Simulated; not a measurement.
# SiC (Moissanite 3C): the cost of one run

All numbers are computed with the Python package of the program. Level of theory: DFT PBE, plane waves, PAW.

**1. The structure**

It takes space group F-43m (No. 216, cubic). The conventional cell has a = 4.358 Å, b = 4.358 Å, c = 4.358 Å, α = 90.00°, β = 90.00°, γ = 90.00°. Around Si (site symmetry -43m) lie 4 C at 1.89 Å. C (site symmetry -43m) has 4 Si at 1.89 Å as nearest neighbours.

sic.extxyz, read by the script:

```xyz
2
Lattice="0.0 2.179 2.179 2.179 0.0 2.179 2.179 2.179 0.0" Properties=species:S:1:pos:R:3 pbc="T T T"
Si    0.00000000    0.00000000    0.00000000
C     1.08950000    1.08950000    1.08950000
```

**2. The script**

Contents of sic.py:

```python
from pathlib import Path
import warnings

import dft as az
import numpy as np


def main() -> None:
    warnings.simplefilter("ignore", az.DeckWarning)

    crystal = az.Crystal.from_extxyz("sic.extxyz")
    path = [
        ("K", (-0.375, 0.0, 0.375)),
        ("G", (0.0, 0.0, 0.0)),
        ("L", (0.0, 0.0, 0.5)),
        ("W", (-0.5, -0.25, 0.25)),
        ("X", (-0.5, -0.5, 0.0)),
    ]

    calc = (
        crystal.calculation()
        .functional("pbe")
        .occupations(az.OccupationsMethod.FERMI_DIRAC, width=0.02)
        .kpoints(8, 8, 8)
        .phonons("fd", supercell=2, path=[q for _, q in path], intervals=4, temperatures=(100, 900, 200))
    )
    outcome = calc.run(threads=1, pin="off", runs_dir="runs")
    folder = Path(outcome.output_folder) / "results"
    ph = outcome.phonons

    print("modes at Gamma (1/cm):", np.round(ph.gamma_omega_inv_cm, 1) + 0.0)
    print(f"{ph.n_members} displaced supercells, sum-rule residual {ph.asr_residual_pre_ev_ang2:.1e} eV/A^2")
    table = np.loadtxt(folder / "phbands.tsv", comments="#")
    n_modes = len(ph.gamma_omega_inv_cm)
    omega = table[:, 1 : 1 + n_modes]
    for i, (label, _) in enumerate(path):
        print(f"{label:3s}", " ".join(f"{v:7.1f}" for v in omega[min(i * 4, len(omega) - 1)]))
    print(f"lowest {omega.min():.1f}, highest {omega.max():.1f} 1/cm on the path;", "unstable" if omega.min() < -10 else "no imaginary branch")
    sums = ph.harmonic_sums
    print(f"zero-point energy {1000 * sums.zero_point_energy_ev:.2f} meV per cell")
    t, f_vib = np.asarray(sums.temperatures_k), np.asarray(sums.vibrational_free_energy_ev)
    for temperature, value in zip(t, f_vib):
        print(f"T = {temperature:6.0f} K   F_vib = {1000 * value:9.2f} meV per cell")


if __name__ == "__main__":
    main()
```

**3. What the engine is handed**

The package turns the script's settings into the engine's input:

```yaml
crystal:
  lattice:
    - [0.0, 2.179, 2.179]
    - [2.179, 0.0, 2.179]
    - [2.179, 2.179, 0.0]
  atoms:
    - { symbol: Si, position: [0.0, 0.0, 0.0] }
    - { symbol: C, position: [0.25, 0.25, 0.25] }
kpoints:
  mp_grid:
    grid: [8, 8, 8]
hamiltonian:
  xc: pbe
scf:
  occupations:
    method: fermi_dirac
    width: 0.02
phonons:
  method: fd
  supercell: [2, 2, 2]
  qpath:
    path:
      - [-0.375, 0.0, 0.375]
      - [0.0, 0.0, 0.0]
      - [0.0, 0.0, 0.5]
      - [-0.5, -0.25, 0.25]
      - [-0.5, -0.5, 0.0]
    npoints: 4
  temperatures:
    t_min: 100.0
    t_max: 900.0
    t_step: 200.0
```

**4. Launch**

The run is started by

```bash
python sic.py
```

Q: Estimate wall time and peak memory on 1 thread of Arm Neoverse V2, shared host.

About 33 s, with a peak of 0.57 GiB.
